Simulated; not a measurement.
# ScI2Cl: a trial structure relaxed

Aim: relax a trial structure of ScI2Cl and see where it ends.

Program: an electronic-structure code. Level of theory: DFT PBE, scalar-relativistic, plane waves, PAW. These are calculated values, not measurements.

2 further runs of the same task are left out: 1 that didn't finish, 1 set aside as unsound or not needed.

## 1. The starting structure

It takes space group P6/mmm (No. 191, hexagonal). The conventional cell has a = 4.479 Å, b = 4.479 Å, c = 7.630 Å, α = 90.00°, β = 90.00°, γ = 120.00°. Around Sc (site symmetry 6/mmm) lie 2 I at 1.84 Å. Around I (site symmetry 6mm) lie 1 Sc at 1.84 Å and 1 Cl at 1.98 Å. Cl (site symmetry 6/mmm) has 2 I at 1.98 Å as nearest neighbours.

Structure file:

```cif
data_structure
_symmetry_space_group_name_H-M 'P 1'
_symmetry_Int_Tables_number 1
_cell_length_a 4.4792
_cell_length_b 4.4792
_cell_length_c 7.6301
_cell_angle_alpha 90.000
_cell_angle_beta 90.000
_cell_angle_gamma 120.000
_cell_volume 132.57
loop_
_atom_site_label
_atom_site_type_symbol
_atom_site_fract_x
_atom_site_fract_y
_atom_site_fract_z
_atom_site_occupancy
Sc1 Sc 0.00000 0.00000 0.50000 1
I1 I 0.00000 0.00000 0.25885 1
I2 I 0.00000 0.00000 0.74115 1
Cl1 Cl 0.00000 0.00000 0.00000 1
```

Recipe of the guess: random cell by space group and Wyckoff sites (P6/mmm, No. 191). Its size is a rough estimate.

## 2. The guess as it stands, on a coarse mesh

input.yaml reads:

```yaml
crystal:
  lattice:
    - [4.47917897, 0.0, 0.0]
    - [-2.23958948, 3.87908278, 0.0]
    - [0.0, 0.0, 7.6301401]
  atoms:
    - { symbol: Sc, position: [0.0, 0.0, 0.5] }
    - { symbol: I, position: [0.0, 0.0, 0.25884512] }
    - { symbol: I, position: [0.0, 0.0, 0.74115488] }
    - { symbol: Cl, position: [0.0, 0.0, 0.0] }
basis:
  ecutwfc: 420
kpoints:
  mp_grid: { grid: [6, 6, 2] }
hamiltonian:
  xc: pbe
scf:
  occupations: { method: gaussian, width: 0.1 }
  lower_state_search: "off"
output:
  forces: true
  stress: true
  eigenvalues: true
```

Launch:

```
dft run input.yaml --threads 1 --pin off --max-ram 2048MiB --backend cpu --events-out ev --progress --plain --runs-dir out
```

The program printed, cut to the lines that bear on the results:

```text
Warning: RAYON_NUM_THREADS=1 ignored (pool sized by the plan → 1); use --threads N
[...]
Pseudopotentials: kind: paw
Pseudopotential: Sc, paw, valence charge 11, recommended cutoff 420 eV (normal), Sc.paw
Pseudopotential: I, paw, valence charge 17, recommended cutoff 420 eV (normal), I.paw
Pseudopotential: Cl, paw, valence charge 7, recommended cutoff 420 eV (normal), Cl.paw
Functional definition: PBE
[...]
Crystal: 4 atoms, lattice volume = 132.574 Å³
Basis set: ecut = 420 eV, 2623 PW (Γ), exchange–correlation on 60×60×108 points (8 copies of the dense FFT grid, shifted against one another)
Bands: 32, of which v1, the nominal top of the filled ones, is band 26 counted from 1 (25 counted from 0)
Symmetry: 24 space group operations
[...]
SCF converged after 9 iterations
Free energy (F): -18215.474133 eV
[...]
E sigma→0 (E₀):  -18215.455795 eV
Entropy (-TS):   -0.036676 eV (-9.169 meV/atom)
Fermi energy:    8.458144 eV
[...]
--- Forces (eV/Å), atoms counted from 1 ---
  atom   1  Sc     0.00000000     0.00000000     0.00000000
  atom   2  I      0.00000000     0.00000000   -12.49181125
  atom   3  I      0.00000000     0.00000000    12.49181125
  atom   4  Cl    -0.00000000     0.00000000     0.00000000
[...]
--- Stress (GPa, compression-positive) ---
       -0.875413       0.000000       0.000000
        0.000000      -0.875413       0.000000
        0.000000       0.000000     220.938713
  P = ⅓ Tr σ = 73.0626 GPa (730.626 kbar)
--- Band table (eV; the first three rows and the last of 14) ---
[...]
```

Wall time 5.2 s (1 thread of Arm Neoverse V1, shared host); peak memory 0.39 GiB.

From the probe: pressure 73.1 GPa, largest force 12.49 eV/Å, gap on this mesh none (metal). A guess like this is first relaxed loosely on the coarse mesh.

(Part 1 of 3 ends here.)
